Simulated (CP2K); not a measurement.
# AlSiH5O2 (SMILES O[SiH2][O][AlH2]) at PM6

Aim: the energy change on altering one bond length of AlSiH5O2 at PM6, from 2 runs. 

The calculation is run with CP2K 2026.2.

1 further run of the same task is left out (it didn't finish).

**1. The molecule**

The species is AlSiH5O2 (9 atoms), meant as a singlet with charge 0. SMILES: `O[SiH2][O][AlH2]`. The shape is that of a PBE0-D4/def2-TZVP optimisation. This is one conformer, not always the lowest.

Bond lengths: O1–Si2 1.642 Å, Si2–O3 1.619 Å, O3–Al4 1.683 Å, O1–H5 0.958 Å, Si2–H6 1.480 Å, Si2–H7 1.487 Å, Al4–H8 1.580 Å, Al4–H9 1.579 Å. Some angles: O1–Si2–O3 112.5°, Si2–O3–Al4 173.6°, O1–Si2–H6 104.7°, O1–Si2–H7 110.2°, O3–Si2–H6 110.1°, O3–Si2–H7 107.6°, Si2–O1–H5 117.9°, O3–Al4–H8 117.8°, O3–Al4–H9 118.1°, H6–Si2–H7 111.8°.

**2. The energy at PM6**

The input, qs.inp:

```
&GLOBAL
  PROJECT qs
  RUN_TYPE ENERGY
  PRINT_LEVEL MEDIUM
&END GLOBAL
&FORCE_EVAL
  METHOD QS
  &DFT
    ! Quickstep
    &QS
      METHOD PM6
      EPS_DEFAULT 1.0E-10
      &SE
        &COULOMB
          CUTOFF [angstrom] 50
          RC_RANGE [angstrom] 0
        &END COULOMB
        &EXCHANGE
          CUTOFF [angstrom] 50
          RC_RANGE [angstrom] 0
        &END EXCHANGE
      &END SE
    &END QS
    ! isolated system
    &POISSON
      PERIODIC NONE
      POISSON_SOLVER ANALYTIC
    &END POISSON
    ! self-consistent field
    &SCF
      SCF_GUESS ATOMIC
      EPS_SCF 1.0E-06
      MAX_SCF 30
      &OT
        MINIMIZER DIIS
        PRECONDITIONER FULL_ALL
      &END OT
      &OUTER_SCF
        EPS_SCF 1.0E-06
        MAX_SCF 10
      &END OUTER_SCF
    &END SCF
    ! extra output
    &PRINT
      &MOMENTS
        PERIODIC F
        REFERENCE COM
        MAX_MOMENT 1
      &END MOMENTS
      &MO_CUBES
        NLUMO 1
        NHOMO -1
        WRITE_CUBE F
      &END MO_CUBES
      &HIRSHFELD OFF
      &END HIRSHFELD
    &END PRINT
  &END DFT
  ! atoms, cell and kinds
  &SUBSYS
    ! box in angstrom
    &CELL
      ABC 11.4 12.7 10.5
      PERIODIC NONE
    &END CELL
    &COORD
      SCALED T
      O    0.43355263   0.68346457   0.38036190
      Si   0.51847368   0.63364567   0.49132381
      O    0.52529825   0.50643307   0.48473333
      Al   0.53186842   0.37559843   0.46013333
      H    0.35059649   0.67373228   0.38867619
      H    0.63541228   0.67979528   0.46638095
      H    0.47371053   0.66263780   0.61963810
      H    0.41913158   0.31928346   0.40525714
      H    0.64940351   0.31653543   0.49499048
    &END COORD
  &END SUBSYS
&END FORCE_EVAL
```

Started as:

```
$ OMP_NUM_THREADS=1 cp2k.psmp qs.inp > qs.out
```

Log:

```text
CP2K| version string:                                       CP2K version 2026.2
 CP2K| Input file name                                                    qs.inp

 GLOBAL| Basis set file name                                           BASIS_SET
 GLOBAL| Potential file name                                           POTENTIAL
 GLOBAL| Coordinate file name                                      __STD_INPUT__
 GLOBAL| Method name                                                        CP2K
 GLOBAL| Project name                                                         qs
 GLOBAL| Run type                                                         ENERGY
 GLOBAL| FFT library                                                       FFTW3
 GLOBAL| Diagonalization library                                       ScaLAPACK
 GLOBAL| Global print level                                               MEDIUM
 GLOBAL| Total number of message passing processes                             1
 GLOBAL| Number of threads for this process                                    1
 GLOBAL| CPU model name                                                  UNKNOWN

 CELL| Volume [angstrom^3]:                                          1520.190000
 CELL| Vector a [angstrom]:      11.400     0.000     0.000   |a| =    11.400000
 CELL| Vector b [angstrom]:       0.000    12.700     0.000   |b| =    12.700000
 CELL| Vector c [angstrom]:       0.000     0.000    10.500   |c| =    10.500000
 CELL| Angle (b,c), alpha [degree]:                                    90.000000
 CELL| Angle (a,c), beta  [degree]:                                    90.000000
 CELL| Angle (a,b), gamma [degree]:                                    90.000000
 CELL| Numerically orthorhombic:                                             YES
 CELL| Periodicity                                                          NONE

 GENERATE|  Preliminary Number of Bonds generated:                             0
 GENERATE|  Achieved consistency in connectivity generation.

                                   2008 - 2015

 SEMIEMPIRICAL|                             Coulomb Integral cutoff/taper values
 SEMIEMPIRICAL| Cutoff [a.u.]                                             94.486
 SEMIEMPIRICAL| Taper  [a.u.]                                             94.486
 SEMIEMPIRICAL| Range  [a.u.]                                              0.000

 SEMIEMPIRICAL|                            Exchange Integral cutoff/taper values
 SEMIEMPIRICAL| Cutoff [a.u.]                                             94.486
 SEMIEMPIRICAL| Taper  [a.u.]                                             94.486
 SEMIEMPIRICAL| Range  [a.u.]                                              0.000

 ATOMIC KIND INFORMATION

  1. Atomic kind: O                                     Number of atoms:       2

     Orbital Basis Set                                             Oxygen_STO-6G

       Number of orbital shell sets:                                           2
       Number of orbital shells:                                               2
       Number of primitive Cartesian functions:                               12
       Number of Cartesian basis functions:                                    4
       Number of spherical basis functions:                                    4
       Norm type:                                                              2

     AE Potential information for                                         Oxygen
       Gaussian exponent of the core charge distribution:               3.753049
       Electronic configuration (s p d ...):                       2   4   0   0

  2. Atomic kind: Si                                    Number of atoms:       1

     Orbital Basis Set                                            Silicon_STO-6G

       Number of orbital shell sets:                                           3
       Number of orbital shells:                                               3
       Number of primitive Cartesian functions:                               18
       Number of Cartesian basis functions:                                   10
       Number of spherical basis functions:                                    9
       Norm type:                                                              2

     AE Potential information for                                        Silicon
       Gaussian exponent of the core charge distribution:               1.623245
       Electronic configuration (s p d ...):                       2   2   0   0

  3. Atomic kind: Al                                    Number of atoms:       1

     Orbital Basis Set                                          Aluminium_STO-6G

       Number of orbital shell sets:                                           3
       Number of orbital shells:                                               3
       Number of primitive Cartesian functions:                               18
       Number of Cartesian basis functions:                                   10
       Number of spherical basis functions:                                    9
       Norm type:                                                              2

     AE Potential information for                                      Aluminium
       Gaussian exponent of the core charge distribution:               1.436369
       Electronic configuration (s p d ...):                       2   1   0   0

  4. Atomic kind: H                                     Number of atoms:       5

     Orbital Basis Set                                           Hydrogen_STO-6G

       Number of orbital shell sets:                                           1
       Number of orbital shells:                                               1
       Number of primitive Cartesian functions:                                6
       Number of Cartesian basis functions:                                    1
       Number of spherical basis functions:                                    1
       Norm type:                                                              2

     AE Potential information for                                       Hydrogen
       Gaussian exponent of the core charge distribution:              12.500000
       Electronic configuration (s p d ...):                       1   0   0   0

 MOLECULE KIND INFORMATION

 All atoms are their own molecule, skipping detailed information

 TOTAL NUMBERS AND MAXIMUM NUMBERS

  Total number of            - Atomic kinds:                                   4
                             - Atoms:                                          9
                             - Shell sets:                                    15
                             - Shells:                                        15
                             - Primitive Cartesian functions:                 90
                             - Cartesian basis functions:                     33
                             - Spherical basis functions:                     31

  Maximum angular momentum of the orbital basis functions:                     2

 MODULE QUICKSTEP: ATOMIC COORDINATES IN ANGSTROM

   Atom Kind Element         X             Y             Z       Z(eff)     Mass
      1    1 O     8      4.942500      8.680000      3.993800   6.0000  15.9994
      2    2 Si   14      5.910600      8.047300      5.158900   4.0000  28.0855
      3    1 O     8      5.988400      6.431700      5.089700   6.0000  15.9994
      4    3 Al   13      6.063300      4.770100      4.831400   3.0000  26.9815
      5    4 H     1      3.996800      8.556400      4.081100   1.0000   1.0079
      6    4 H     1      7.243700      8.633400      4.897000   1.0000   1.0079
      7    4 H     1      5.400300      8.415500      6.506200   1.0000   1.0079
      8    4 H     1      4.778100      4.054900      4.255200   1.0000   1.0079
      9    4 H     1      7.403200      4.020000      5.197400   1.0000   1.0079

 SCF PARAMETERS         Density guess:                                    ATOMIC
                        --------------------------------------------------------
                        max_scf:                                              30
                        max_scf_history:                                       0
                        max_diis:                                              4
                        --------------------------------------------------------
                        eps_scf:                                        1.00E-06
                        eps_scf_history:                                0.00E+00
                        eps_diis:                                       0.00E+00
                        eps_eigval:                                     1.00E-05
                        --------------------------------------------------------
                        level_shift [a.u.]:                             0.000000
                        --------------------------------------------------------
                        Outer loop SCF in use
                        No variables optimised in outer loop
                        eps_scf                                         1.00E-06
                        max_scf                                               10
                        No outer loop optimization
                        step_size                                       5.00E-01

 PW_GRID| Information for grid number                                          1
 PW_GRID| Cutoff [a.u.]                                                      1.0
 PW_GRID| spherical cutoff:                                                   NO
 PW_GRID|   Bounds   1             -4       4                Points:           9
 PW_GRID|   Bounds   2             -6       5                Points:          12
 PW_GRID|   Bounds   3             -4       4                Points:           9
 PW_GRID| Volume element (a.u.^3)   10.55         Volume (a.u.^3)     10258.7507
 PW_GRID| Grid span                                                    FULLSPACE

 POISSON| Solver                                                        ANALYTIC
 POISSON| Periodicity                                                       NONE

 Extrapolation method: initial_guess

 Number of electrons:                                                         24
 Number of occupied orbitals:                                                 12
 Number of molecular orbitals:                                                12

 Number of orbital functions:                                                 31
 Number of independent orbital functions:                                     31

 SCF WAVEFUNCTION OPTIMIZATION

  ----------------------------------- OT ---------------------------------------
  Minimizer      : DIIS                : direct inversion
                                         in the iterative subspace
                                         using   7 DIIS vectors
                                         safer DIIS on
  Preconditioner : FULL_ALL            : diagonalization, state selective
  Precond_solver : DEFAULT
  stepsize       :    0.15000000                  energy_gap     :    0.08000000
  eps_taylor     :   0.10000E-15                  max_taylor     :             4
  ----------------------------------- OT ---------------------------------------

  Step     Update method      Time    Convergence         Total energy    Change
  ------------------------------------------------------------------------------
     1 OT DIIS     0.15E+00    0.0     0.32152732       -23.8127983641 -2.38E+01
     2 OT DIIS     0.15E+00    0.0     0.30106530       -26.0115289175 -2.20E+00
     3 OT DIIS     0.15E+00    0.0     0.14406899       -27.5037341297 -1.49E+00
     4 OT DIIS     0.15E+00    0.0     0.10313655       -28.0575970558 -5.54E-01
     5 OT DIIS     0.15E+00    0.0     0.05929563       -28.3596929952 -3.02E-01
     6 OT DIIS     0.15E+00    0.0     0.05343908       -28.4479139534 -8.82E-02
     7 OT DIIS     0.15E+00    0.0     0.02858573       -28.5156255363 -6.77E-02
     8 OT DIIS     0.15E+00    0.0     0.01952935       -28.5333199941 -1.77E-02
     9 OT DIIS     0.15E+00    0.0     0.01537628       -28.5404563442 -7.14E-03
    10 OT DIIS     0.15E+00    0.0     0.00727162       -28.5462843232 -5.83E-03
    11 OT DIIS     0.15E+00    0.0     0.00453147       -28.5481796741 -1.90E-03
    12 OT DIIS     0.15E+00    0.0     0.00300357       -28.5488986198 -7.19E-04
    13 OT DIIS     0.15E+00    0.0     0.00226691       -28.5492464252 -3.48E-04
    14 OT DIIS     0.15E+00    0.0     0.00194837       -28.5494011871 -1.55E-04
    15 OT DIIS     0.15E+00    0.0     0.00130771       -28.5495350248 -1.34E-04
    16 OT DIIS     0.15E+00    0.0     0.00113043       -28.5496169128 -8.19E-05
    17 OT DIIS     0.15E+00    0.0     0.00088337       -28.5496789581 -6.20E-05
    18 OT DIIS     0.15E+00    0.0     0.00074896       -28.5497128104 -3.39E-05
    19 OT DIIS     0.15E+00    0.0     0.00055638       -28.5497450959 -3.23E-05
    20 OT DIIS     0.15E+00    0.0     0.00042663       -28.5497630936 -1.80E-05
    21 OT DIIS     0.15E+00    0.0     0.00033439       -28.5497735434 -1.04E-05
    22 OT DIIS     0.15E+00    0.0     0.00030133       -28.5497785758 -5.03E-06
    23 OT DIIS     0.15E+00    0.0     0.00021528       -28.5497811159 -2.54E-06
    24 OT DIIS     0.15E+00    0.0     0.00018759       -28.5497829801 -1.86E-06
    25 OT DIIS     0.15E+00    0.0     0.00014464       -28.5497841730 -1.19E-06
    26 OT DIIS     0.15E+00    0.0     0.00012840       -28.5497848612 -6.88E-07
    27 OT DIIS     0.15E+00    0.0     0.00010785       -28.5497855585 -6.97E-07
    28 OT DIIS     0.15E+00    0.0     0.00009588       -28.5497860311 -4.73E-07
    29 OT DIIS     0.15E+00    0.0     0.00008446       -28.5497865663 -5.35E-07
    30 OT DIIS     0.15E+00    0.0     0.00008278       -28.5497870405 -4.74E-07

  Leaving inner SCF loop after reaching    30 steps.

  Core-core repulsion energy [eV]:                           1194.76356007402342
  Core Hamiltonian energy [eV]:                             -1296.72299940799689
  Two-electron integral energy [eV]:                        -1349.83954969569254
  Electronic energy [eV]:                                   -1971.64277425584305

  Total energy [eV]:                                         -776.87921418181986

  Atomic reference energy [eV]:                               771.58899261888587
  Heat of formation [kcal/mol]:                              -121.99541705905524

  outer SCF iter =    1 RMS gradient =   0.83E-04 energy =        -28.5497870405

  ----------------------------------- OT ---------------------------------------
  Minimizer      : DIIS                : direct inversion
                                         in the iterative subspace
                                         using   7 DIIS vectors
                                         safer DIIS on
  Preconditioner : FULL_ALL            : diagonalization, state selective
  Precond_solver : DEFAULT
  stepsize       :    0.15000000                  energy_gap     :    0.08000000
  eps_taylor     :   0.10000E-15                  max_taylor     :             4
  ----------------------------------- OT ---------------------------------------

  Step     Update method      Time    Convergence         Total energy    Change
  ------------------------------------------------------------------------------
     1 OT DIIS     0.15E+00    0.0     0.00024488       -28.5497873660 -3.26E-07
     2 OT DIIS     0.15E+00    0.0     0.00014083       -28.5497899957 -2.63E-06
     3 OT DIIS     0.15E+00    0.0     0.00002143       -28.5497913256 -1.33E-06
     4 OT DIIS     0.15E+00    0.0     0.00000462       -28.5497913614 -3.59E-08
     5 OT DIIS     0.15E+00    0.0     0.00000109       -28.5497913632 -1.72E-09
     6 OT DIIS     0.15E+00    0.0     0.00000031       -28.5497913633 -9.37E-11

  *** SCF run converged in     6 steps ***

  Core-core repulsion energy [eV]:                           1194.76356007402342
  Core Hamiltonian energy [eV]:                             -1296.73604185293266
  Two-electron integral energy [eV]:                        -1349.81370006262705
  Electronic energy [eV]:                                   -1971.64289188424641

  Total energy [eV]:                                         -776.87933181022288

  Atomic reference energy [eV]:                               771.58899261888587
  Heat of formation [kcal/mol]:                              -121.99812963468557

  outer SCF iter =    2 RMS gradient =   0.31E-06 energy =        -28.5497913633
  outer SCF loop converged in   2 iterations or   36 steps

 POPULATION ANALYSIS

  # Atom   Element   Kind        Atomic population                    Net charge
       1      O         1                 6.535624                     -0.535624
       3      O         1                 6.557825                     -0.557825
       2      Si        2                 3.693062                      0.306938
       4      Al        3                 2.426711                      0.573289
       5      H         4                 0.649513                      0.350487
       6      H         4                 0.976313                      0.023687
       7      H         4                 0.991694                      0.008306
       8      H         4                 1.087588                     -0.087588
       9      H         4                 1.081670                     -0.081670
 # Total charge                          24.000000                     -0.000000

 SE_DIPOLE| Dipole type                                             non-periodic
 SE_DIPOLE| Moment [a.u.]           0.53127034       0.92919099      -0.10600907
 SE_DIPOLE| Moment [Debye]          1.35035438       2.36176770      -0.26944817
 SE_DIPOLE| Derivative [a.u.]       0.00000000       0.00000000       0.00000000

 *** WARNING in qs_scf_post_se.F:140 :: Printing of MO cube files not ***
 *** implemented for Semi-Empirical method.                           ***

 ENERGY| Total FORCE_EVAL ( QS ) energy [hartree]            -28.549791363258507

 MEMORY| Estimated peak process memory [MiB]                                 139

 -------------------------------------------------------------------------------
 ----                             MULTIGRID INFO                            ----
 -------------------------------------------------------------------------------
 total grid count     :          2970              cutoff [a.u.]            1.00

 -------------------------------------------------------------------------------
 -                                                                             -
 -                                T I M I N G                                  -
 -                                                                             -
 -------------------------------------------------------------------------------
 SUBROUTINE                       CALLS  ASD         SELF TIME        TOTAL TIME
                                MAXIMUM       AVERAGE  MAXIMUM  AVERAGE  MAXIMUM
 CP2K                                 1  1.0    0.003    0.003    0.295    0.295
 qs_energies                          1  2.0    0.000    0.000    0.288    0.288
 scf_env_do_scf                       1  3.0    0.000    0.000    0.285    0.285
 scf_env_do_scf_inner_loop           36  4.0    0.002    0.002    0.275    0.275
 qs_scf_new_mos                      36  5.0    0.000    0.000    0.247    0.247
 qs_scf_loop_do_ot                   36  6.0    0.000    0.000    0.247    0.247
 ot_scf_mini                         36  7.0    0.000    0.000    0.236    0.236
 dbcsr_multiply_generic             784 10.2    0.013    0.013    0.215    0.215
 ot_mini                             36  8.0    0.000    0.000    0.162    0.162
 qs_ot_get_derivative                36  9.0    0.000    0.000    0.125    0.125
 make_m2s                          1568 11.2    0.006    0.006    0.090    0.090
 qs_ot_get_derivative_diag           29 10.0    0.000    0.000    0.081    0.081
 multiply_cannon                    784 11.2    0.036    0.036    0.060    0.060
 qs_ot_get_p                         38  7.9    0.000    0.000    0.054    0.054
 make_images                       1568 12.2    0.017    0.017    0.048    0.048
 -------------------------------------------------------------------------------

 -------------------------------------------------------------------------------
```

Wall time 0.54 s (1 thread of Arm Neoverse V1, shared host).

(Part 1 of 2 ends here.)
